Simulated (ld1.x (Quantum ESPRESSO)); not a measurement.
# Ni: generating and testing a PAW potential, part 2 of 2

Task: generate the file, and judge it by its errors in other configurations, its logarithmic derivatives, its ghosts and its cutoff.

ld1.x (Quantum ESPRESSO) 7.5; LDA (PW92), scalar-relativistic. Step numbers count through all parts.

### 3 Testing the new file in other configurations

File Ni.test.in:

```
 &input
   title='Ni', zed=28., rel=1, dft='PW', iswitch=2,
   config='[Ar] 3d7 4s0 4p0'
 /
 &test
   file_pseudo='Ni.UPF', nconf=10,
   configts(1)='3s2 3p6 3d7 4s0 4p0',
   configts(2)='3s2 3p6 3d8 4s2 4p0',
   configts(3)='3s2 3p6 3d8 4s1 4p0',
   configts(4)='3s2 3p6 3d8 4s0 4p0',
   configts(5)='3s2 3p6 3d8 4s1 4p1',
   configts(6)='3s2 3p5 3d8 4s2 4p0',
   configts(7)='3s2 3p6 3d6 4s0 4p0',
   configts(8)='3s2 3p6 3d8.5 4s1.5 4p0',
   configts(9)='3s2 3p6 3d7 4s0 4p0', lsdts(9)=1,
   configts(10)='3s2 3p6 3d8 4s2 4p0', lsdts(10)=1
 /
```

Started as:

```console
$ ld1.x < Ni.test.in > Ni.test.out
```

Ni.test.out, the pseudopotential blocks:

```text
     ---------------------- Testing the pseudopotential ----------------------

     Ni
     scalar relativistic calculation

     atomic number is 28.00   valence charge is 18.00
     dft =SLA  PW   NOGX NOGC   lsd =0 sic =0 latt =0  beta=0.20 tr2=1.0E-14
     mesh =1195 r(mesh) =  98.77016 xmin = -7.00 dx = 0.01250

     n l     nl             e AE (Ry)        e PS (Ry)    De AE-PS (Ry)
     1 0     3S   1( 2.00)      -11.03059      -11.03060        0.00001
     2 1     3P   1( 6.00)       -8.13176       -8.13177        0.00001
     3 2     3D   1( 7.00)       -3.48316       -3.48319        0.00002
     2 0     4S   1( 0.00)       -2.46586       -2.46584       -0.00001
     3 1     4P   1( 0.00)       -1.86613       -1.86612       -0.00002

     eps = 2.1E-17  iter =  6

     Etot =   -3031.338647 Ry,   -1515.669324 Ha,  -41243.463385 eV
     Etotps =  -418.847345 Ry,    -209.423673 Ha,   -5698.708446 eV

     Ekin =     376.814034 Ry,     188.407017 Ha,    5126.816112 eV
     Encl =    -926.063019 Ry,    -463.031510 Ha,  -12599.729254 eV
     Ehrt =     249.631820 Ry,     124.815910 Ha,    3396.413943 eV
     Ecxc =    -119.230181 Ry,     -59.615090 Ha,   -1622.209247 eV
     (Ecc =      -0.102824 Ry,      -0.051412 Ha,      -1.398995 eV)

     ---------------------- End of pseudopotential test ----------------------

     ---------------------- Testing the pseudopotential ----------------------

     Ni
     scalar relativistic calculation

     atomic number is 28.00   valence charge is 18.00
     dft =SLA  PW   NOGX NOGC   lsd =0 sic =0 latt =0  beta=0.20 tr2=1.0E-14
     mesh =1195 r(mesh) =  98.77016 xmin = -7.00 dx = 0.01250

     n l     nl             e AE (Ry)        e PS (Ry)    De AE-PS (Ry)
     1 0     3S   1( 2.00)       -8.12167       -8.11320       -0.00847  !
     2 1     3P   1( 6.00)       -5.23750       -5.22726       -0.01024  !
     3 2     3D   1( 8.00)       -0.67180       -0.66633       -0.00546  !
     2 0     4S   1( 2.00)       -0.43067       -0.43151        0.00084
     3 1     4P   1( 0.00)       -0.09830       -0.09938        0.00108

     eps = 3.6E-15  iter = 17

     Etot =   -3036.119779 Ry,   -1518.059890 Ha,  -41308.514003 eV
     Etotps =  -423.625348 Ry,    -211.812674 Ha,   -5763.716478 eV
     dEtot_ae =      -4.781132 Ry
     dEtot_ps =      -4.778002 Ry,   Delta E=      -0.003130 Ry

     Ekin =     385.710320 Ry,     192.855160 Ha,    5247.856253 eV
     Encl =    -984.340551 Ry,    -492.170276 Ha,  -13392.635471 eV
     Ehrt =     296.516947 Ry,     148.258474 Ha,    4034.318588 eV
     Ecxc =    -121.512064 Ry,     -60.756032 Ha,   -1653.255847 eV
     (Ecc =      -0.102824 Ry,      -0.051412 Ha,      -1.398995 eV)

     ---------------------- End of pseudopotential test ----------------------

     ---------------------- Testing the pseudopotential ----------------------

     Ni
     scalar relativistic calculation

     atomic number is 28.00   valence charge is 18.00
     dft =SLA  PW   NOGX NOGC   lsd =0 sic =0 latt =0  beta=0.20 tr2=1.0E-14
     mesh =1195 r(mesh) =  98.77016 xmin = -7.00 dx = 0.01250

     n l     nl             e AE (Ry)        e PS (Ry)    De AE-PS (Ry)
     1 0     3S   1( 2.00)       -8.79713       -8.78691       -0.01021  !
     2 1     3P   1( 6.00)       -5.91373       -5.90141       -0.01232  !
     3 2     3D   1( 8.00)       -1.34235       -1.33559       -0.00676  !
     2 0     4S   1( 1.00)       -0.99266       -0.99392        0.00126
     3 1     4P   1( 0.00)       -0.57281       -0.57427        0.00147

     eps = 6.7E-15  iter = 19

     Etot =   -3035.414623 Ry,   -1517.707312 Ha,  -41298.919866 eV
     Etotps =  -422.919065 Ry,    -211.459533 Ha,   -5754.107016 eV
     dEtot_ae =      -4.075976 Ry
     dEtot_ps =      -4.071720 Ry,   Delta E=      -0.004256 Ry

     Ekin =     385.617291 Ry,     192.808645 Ha,    5246.590523 eV
     Encl =    -972.237492 Ry,    -486.118746 Ha,  -13227.964957 eV
     Ehrt =     284.805976 Ry,     142.402988 Ha,    3874.982710 eV
     Ecxc =    -121.104840 Ry,     -60.552420 Ha,   -1647.715292 eV
     (Ecc =      -0.102824 Ry,      -0.051412 Ha,      -1.398995 eV)

     ---------------------- End of pseudopotential test ----------------------

     ---------------------- Testing the pseudopotential ----------------------

     Ni
     scalar relativistic calculation

     atomic number is 28.00   valence charge is 18.00
     dft =SLA  PW   NOGX NOGC   lsd =0 sic =0 latt =0  beta=0.20 tr2=1.0E-14
     mesh =1195 r(mesh) =  98.77016 xmin = -7.00 dx = 0.01250

     n l     nl             e AE (Ry)        e PS (Ry)    De AE-PS (Ry)
     1 0     3S   1( 2.00)       -9.57527       -9.56241       -0.01286  !
     2 1     3P   1( 6.00)       -6.69241       -6.67699       -0.01542  !
     3 2     3D   1( 8.00)       -2.11016       -2.10129       -0.00888  !
     2 0     4S   1( 0.00)       -1.60490       -1.60683        0.00193
     3 1     4P   1( 0.00)       -1.10631       -1.10777        0.00147

     eps = 6.1E-15  iter = 31

     Etot =   -3034.117141 Ry,   -1517.058571 Ha,  -41281.266723 eV
     Etotps =  -421.619934 Ry,    -210.809967 Ha,   -5736.431430 eV
     dEtot_ae =      -2.778494 Ry
     dEtot_ps =      -2.772588 Ry,   Delta E=      -0.005906 Ry

     Ekin =     385.053739 Ry,     192.526869 Ha,    5238.923003 eV
     Encl =    -958.032602 Ry,    -479.016301 Ha,  -13034.697591 eV
     Ehrt =     272.037016 Ry,     136.018508 Ha,    3701.252154 eV
     Ecxc =    -120.678085 Ry,     -60.339043 Ha,   -1641.908997 eV
     (Ecc =      -0.102824 Ry,      -0.051412 Ha,      -1.398995 eV)

     ---------------------- End of pseudopotential test ----------------------

     ---------------------- Testing the pseudopotential ----------------------

     Ni
     scalar relativistic calculation

     atomic number is 28.00   valence charge is 18.00
     dft =SLA  PW   NOGX NOGC   lsd =0 sic =0 latt =0  beta=0.20 tr2=1.0E-14
     mesh =1195 r(mesh) =  98.77016 xmin = -7.00 dx = 0.01250

     n l     nl             e AE (Ry)        e PS (Ry)    De AE-PS (Ry)
     1 0     3S   1( 2.00)       -8.26601       -8.25651       -0.00950  !
     2 1     3P   1( 6.00)       -5.38211       -5.37029       -0.01182  !
     3 2     3D   1( 8.00)       -0.81255       -0.80627       -0.00628  !
     2 0     4S   1( 1.00)       -0.52208       -0.52286        0.00078
     3 1     4P   1( 1.00)       -0.16599       -0.16677        0.00078

     eps = 5.8E-15  iter = 18

     Etot =   -3035.775928 Ry,   -1517.887964 Ha,  -41303.835667 eV
     Etotps =  -423.281599 Ry,    -211.640799 Ha,   -5759.039539 eV
     dEtot_ae =      -4.437281 Ry
     dEtot_ps =      -4.434254 Ry,   Delta E=      -0.003027 Ry

     Ekin =     386.183681 Ry,     193.091841 Ha,    5254.296658 eV
     Encl =    -982.103339 Ry,    -491.051669 Ha,  -13362.196645 eV
     Ehrt =     294.041035 Ry,     147.020518 Ha,    4000.632090 eV
     Ecxc =    -121.402977 Ry,     -60.701488 Ha,   -1651.771643 eV
     (Ecc =      -0.102824 Ry,      -0.051412 Ha,      -1.398995 eV)

     ---------------------- End of pseudopotential test ----------------------

     ---------------------- Testing the pseudopotential ----------------------

     Ni
     scalar relativistic calculation

     atomic number is 28.00   valence charge is 18.00
     dft =SLA  PW   NOGX NOGC   lsd =0 sic =0 latt =0  beta=0.20 tr2=1.0E-14
     mesh =1195 r(mesh) =  98.77016 xmin = -7.00 dx = 0.01250

     n l     nl             e AE (Ry)        e PS (Ry)    De AE-PS (Ry)
     1 0     3S   1( 2.00)       -9.38422       -9.39099        0.00677  !
     2 1     3P   1( 5.00)       -6.48605       -6.49338        0.00734  !
     3 2     3D   1( 8.00)       -1.84399       -1.84876        0.00477
     2 0     4S   1( 2.00)       -1.12997       -1.12973       -0.00023
     3 1     4P   1( 0.00)       -0.66279       -0.66362        0.00083

     eps = 1.0E-14  iter = 17

     Etot =   -3030.282497 Ry,   -1515.141248 Ha,  -41229.093727 eV
     Etotps =  -417.787962 Ry,    -208.893981 Ha,   -5684.294799 eV
     dEtot_ae =       1.056150 Ry
     dEtot_ps =       1.059383 Ry,   Delta E=      -0.003233 Ry

     Ekin =     371.950436 Ry,     185.975218 Ha,    5060.643492 eV
     Encl =    -945.588525 Ry,    -472.794262 Ha,  -12865.387286 eV
     Ehrt =     275.777796 Ry,     137.888898 Ha,    3752.148059 eV
     Ecxc =    -119.927669 Ry,     -59.963835 Ha,   -1631.699065 eV
     (Ecc =      -0.102824 Ry,      -0.051412 Ha,      -1.398995 eV)

     ---------------------- End of pseudopotential test ----------------------

     ---------------------- Testing the pseudopotential ----------------------

     Ni
     scalar relativistic calculation

     atomic number is 28.00   valence charge is 18.00
     dft =SLA  PW   NOGX NOGC   lsd =0 sic =0 latt =0  beta=0.20 tr2=1.0E-14
     mesh =1195 r(mesh) =  98.77016 xmin = -7.00 dx = 0.01250

     n l     nl             e AE (Ry)        e PS (Ry)    De AE-PS (Ry)
     1 0     3S   1( 2.00)      -12.68138      -12.72045        0.03907  !
     2 1     3P   1( 6.00)       -9.76275       -9.80158        0.03883  !
     3 2     3D   1( 6.00)       -5.05553       -5.09063        0.03510  !
     2 0     4S   1( 0.00)       -3.43032       -3.43268        0.00236
     3 1     4P   1( 0.00)       -2.74019       -2.74907        0.00888  !

     eps = 7.3E-15  iter = 16

     Etot =   -3027.084962 Ry,   -1513.542481 Ha,  -41185.589047 eV
     Etotps =  -414.578646 Ry,    -207.289323 Ha,   -5640.629839 eV
     dEtot_ae =       4.253685 Ry
     dEtot_ps =       4.268699 Ry,   Delta E=      -0.015013 Ry

     Ekin =     363.754348 Ry,     181.877174 Ha,    4949.130026 eV
     Encl =    -886.253679 Ry,    -443.126839 Ha,  -12058.095579 eV
     Ehrt =     225.335327 Ry,     112.667663 Ha,    3065.843308 eV
     Ecxc =    -117.414642 Ry,     -58.707321 Ha,   -1597.507594 eV
     (Ecc =      -0.102824 Ry,      -0.051412 Ha,      -1.398995 eV)

     ---------------------- End of pseudopotential test ----------------------

     ---------------------- Testing the pseudopotential ----------------------

     Ni
     scalar relativistic calculation

     atomic number is 28.00   valence charge is 18.00
     dft =SLA  PW   NOGX NOGC   lsd =0 sic =0 latt =0  beta=0.20 tr2=1.0E-14
     mesh =1195 r(mesh) =  98.77016 xmin = -7.00 dx = 0.01250

     n l     nl             e AE (Ry)        e PS (Ry)    De AE-PS (Ry)
     1 0     3S   1( 2.00)       -7.92302       -7.91361       -0.00941  !
     2 1     3P   1( 6.00)       -5.04394       -5.03167       -0.01227  !
     3 2     3D   1( 8.50)       -0.50390       -0.49868       -0.00523  !
     2 0     4S   1( 1.50)       -0.38722       -0.38884        0.00162
     3 1     4P   1( 0.00)       -0.07914       -0.08051        0.00137

     eps = 8.3E-15  iter = 19

     Etot =   -3036.208366 Ry,   -1518.104183 Ha,  -41309.719280 eV
     Etotps =  -423.710560 Ry,    -211.855280 Ha,   -5764.875855 eV
     dEtot_ae =      -4.869718 Ry
     dEtot_ps =      -4.863215 Ry,   Delta E=      -0.006504 Ry

     Ekin =     387.388710 Ry,     193.694355 Ha,    5270.691914 eV
     Encl =    -988.928987 Ry,    -494.464494 Ha,  -13455.064319 eV
     Ehrt =     299.623044 Ry,     149.811522 Ha,    4076.579191 eV
     Ecxc =    -121.793328 Ry,     -60.896664 Ha,   -1657.082640 eV
     (Ecc =      -0.102824 Ry,      -0.051412 Ha,      -1.398995 eV)

     ---------------------- End of pseudopotential test ----------------------

     ---------------------- Testing the pseudopotential ----------------------

     Ni
     scalar relativistic calculation

     atomic number is 28.00   valence charge is 18.00
     dft =SLA  PW   NOGX NOGC   lsd =1 sic =0 latt =0  beta=0.20 tr2=1.0E-14
     mesh =1195 r(mesh) =  98.77016 xmin = -7.00 dx = 0.01250

     n l     nl             e AE (Ry)        e PS (Ry)    De AE-PS (Ry)
     1 0     3S   1( 1.00)      -11.13976      -11.13880       -0.00095
     2 1     3P   1( 3.00)       -8.23837       -8.23737       -0.00100
     3 2     3D   1( 5.00)       -3.58446       -3.58357       -0.00089
     2 0     4S   1( 0.00)       -2.49775       -2.49781        0.00006
     3 1     4P   1( 0.00)       -1.88982       -1.88985        0.00003
     1 0     3S   2( 1.00)      -10.87866      -10.87792       -0.00075
     2 1     3P   2( 3.00)       -7.98369       -7.98285       -0.00083
     3 2     3D   2( 2.00)       -3.34434       -3.34384       -0.00050
     2 0     4S   2( 0.00)       -2.42194       -2.42193       -0.00001
     3 1     4P   2( 0.00)       -1.83298       -1.83303        0.00004

     eps = 2.7E-15  iter = 14

     Etot =   -3031.518450 Ry,   -1515.759225 Ha,  -41245.909725 eV
     Etotps =  -419.026866 Ry,    -209.513433 Ha,   -5701.150945 eV
     dEtot_ae =      -0.179803 Ry
     dEtot_ps =      -0.179520 Ry,   Delta E=      -0.000282 Ry

     Ekin =     377.284422 Ry,     188.642211 Ha,    5133.216059 eV
     Encl =    -926.713402 Ry,    -463.356701 Ha,  -12608.578167 eV
     Ehrt =     249.847525 Ry,     124.923763 Ha,    3399.348759 eV
     Ecxc =    -119.445410 Ry,     -59.722705 Ha,   -1625.137597 eV
     (Ecc =      -0.102824 Ry,      -0.051412 Ha,      -1.398995 eV)

     ---------------------- End of pseudopotential test ----------------------

     ---------------------- Testing the pseudopotential ----------------------

     Ni
     scalar relativistic calculation

     atomic number is 28.00   valence charge is 18.00
     dft =SLA  PW   NOGX NOGC   lsd =1 sic =0 latt =0  beta=0.20 tr2=1.0E-14
     mesh =1195 r(mesh) =  98.77016 xmin = -7.00 dx = 0.01250

     n l     nl             e AE (Ry)        e PS (Ry)    De AE-PS (Ry)
     1 0     3S   1( 1.00)       -8.19338       -8.18451       -0.00886  !
     2 1     3P   1( 3.00)       -5.30740       -5.29672       -0.01068  !
     3 2     3D   1( 5.00)       -0.73429       -0.72839       -0.00590  !
     2 0     4S   1( 1.00)       -0.44270       -0.44364        0.00094
     3 1     4P   1( 0.00)       -0.10247       -0.10341        0.00094
     1 0     3S   2( 1.00)       -8.03231       -8.02381       -0.00850  !
     2 1     3P   2( 3.00)       -5.15063       -5.14027       -0.01036  !
     3 2     3D   2( 3.00)       -0.59575       -0.59046       -0.00529  !
     2 0     4S   2( 1.00)       -0.41766       -0.41844        0.00078
     3 1     4P   2( 0.00)       -0.09433       -0.09560        0.00127

     eps = 8.5E-15  iter = 27

     Etot =   -3036.189067 Ry,   -1518.094534 Ha,  -41309.456715 eV
     Etotps =  -423.694338 Ry,    -211.847169 Ha,   -5764.655145 eV
     dEtot_ae =      -4.850420 Ry
     dEtot_ps =      -4.846993 Ry,   Delta E=      -0.003427 Ry

     Ekin =     385.906058 Ry,     192.953029 Ha,    5250.519404 eV
     Encl =    -984.610838 Ry,    -492.305419 Ha,  -13396.312903 eV
     Ehrt =     296.608273 Ry,     148.304137 Ha,    4035.561140 eV
     Ecxc =    -121.597832 Ry,     -60.798916 Ha,   -1654.422786 eV
     (Ecc =      -0.102824 Ry,      -0.051412 Ha,      -1.398995 eV)

     ---------------------- End of pseudopotential test ----------------------
```

Energies count from the reference configuration 3s2 3p6 3d7 4s0 4p0; the error is all-electron less pseudo. Spin-polarised rows fill open shells by Hund's rule and count from the unpolarised reference.

| valence configuration | charge | ΔE all-electron (eV) | error AE − PS (meV) |
| --- | --- | --- | --- |
| 3s2 3p6 3d8 4s2 4p0 | 0 | -65.051 | -43 |
| 3s2 3p6 3d8 4s1 4p0 | +1 | -55.456 | -58 |
| 3s2 3p6 3d8 4s0 4p0 | +2 | -37.803 | -80 |
| 3s2 3p6 3d8 4s1 4p1 | 0 | -60.372 | -41 |
| 3s2 3p5 3d8 4s2 4p0 | +1 | 14.370 | -44 |
| 3s2 3p6 3d6 4s0 4p0 | +4 | 57.874 | -204 |
| 3s2 3p6 3d8.5 4s1.5 4p0 | 0 | -66.256 | -88 |
| 3s2 3p6 3d7 4s0 4p0 (spin-polarised) | +3 | -2.446 | -3.8 |
| 3s2 3p6 3d8 4s2 4p0 (spin-polarised) | 0 | -65.993 | -47 |

### 4 Scattering by logarithmic derivatives

Taken from the files of the generation run. The phase is arctan(r·u′/u) with u = r·R, unwrapped, with energies in Ry. A pole is an energy at which the radial function vanishes at the test radius. The pseudo phase is shifted by a multiple of π to meet the all-electron one at the reference energy. Levels narrower than the energy grid can be missing from the poles. Left out: p, where the overlap operator is not positive , so their phases aren't trusted. The last column is the largest difference on the grid between −1 and +1 Ry.

```tsv
channel	radius (bohr)	reference (Ry)	poles AE	poles PS	window around the reference with phases within 0.05 rad (Ry)	largest difference near zero (rad)
s	1.35	-2.47	-10.17	-10.17	the whole range	0.002
d	1.35	-3.48	-2.02	-2.02	the whole range	0.000
```

Phases (rad) along the scan:

```tsv
E (Ry)	s AE	s PS	d AE	d PS
-13.00	1.094	1.094	1.337	1.337
-12.04	0.586	0.586	1.324	1.324
-11.08	-1.237	-1.237	1.308	1.308
-10.12	-1.579	-1.579	1.290	1.289
-9.16	-1.681	-1.680	1.265	1.265
-8.20	-1.736	-1.736	1.232	1.232
-7.24	-1.778	-1.778	1.183	1.183
-6.28	-1.816	-1.816	1.102	1.102
-5.32	-1.855	-1.855	0.927	0.927
-4.36	-1.899	-1.899	0.327	0.327
-3.40	-1.953	-1.953	-1.044	-1.044
-2.44	-2.023	-2.023	-1.488	-1.488
-1.48	-2.123	-2.123	-1.644	-1.644
-0.52	-2.275	-2.275	-1.736	-1.736
0.44	-2.524	-2.523	-1.811	-1.811
1.40	-2.933	-2.930	-1.888	-1.888
2.36	-3.461	-3.456	-1.982	-1.982
3.32	-3.891	-3.885	-2.116	-2.117
4.28	-4.155	-4.149	-2.337	-2.338
```

### 5 Plane-wave convergence, by spherical Bessel functions

A separate test, outside the generator: the pseudo-atom's Hamiltonian at the reference potential is diagonalised in spherical Bessel functions j_l(qr) that vanish at 20 bohr, with q² up to the cutoff.

No cutoffs are read. The overlap operator is not positive in p (lowest eigenvalue -2.656), so the test is not defined there. The ghost test is not conclusive.

### 6 Summary of results

What follows sums up all 2 parts.

| quantity | value |
| --- | --- |
| cutoffs | not determined |
| bound ghosts | not determined |
| largest test error (AE − PS), unpolarised tests | -204 meV, for 3s2 3p6 3d6 4s0 4p0 |
| largest phase difference near zero energy, channels read | 0.002 rad |
| lowest eigenvalue of the overlap (Bessel basis) | -2.656 (p) |
| density cutoff estimated by the generator | 466 Ry |

**Reading.** The overlap operator is not positive definite in p, so a plane-wave run would break down once the basis is large enough. The worst unpolarised test, 3s2 3p6 3d6 4s0 4p0, is off by 204 meV on 57.9 eV; by total energies transferability rates as poor. No cutoffs are read. Ghosts could not be judged. Near zero energy the phases of the channels with partial waves that could be evaluated agree within 0.002 rad. These are tests on the free atom; a crystal test is still owed.

The calculation behind this needed 2.5 s (wall time) on one thread of Arm Neoverse V1. The machine was shared, so the time is rough.
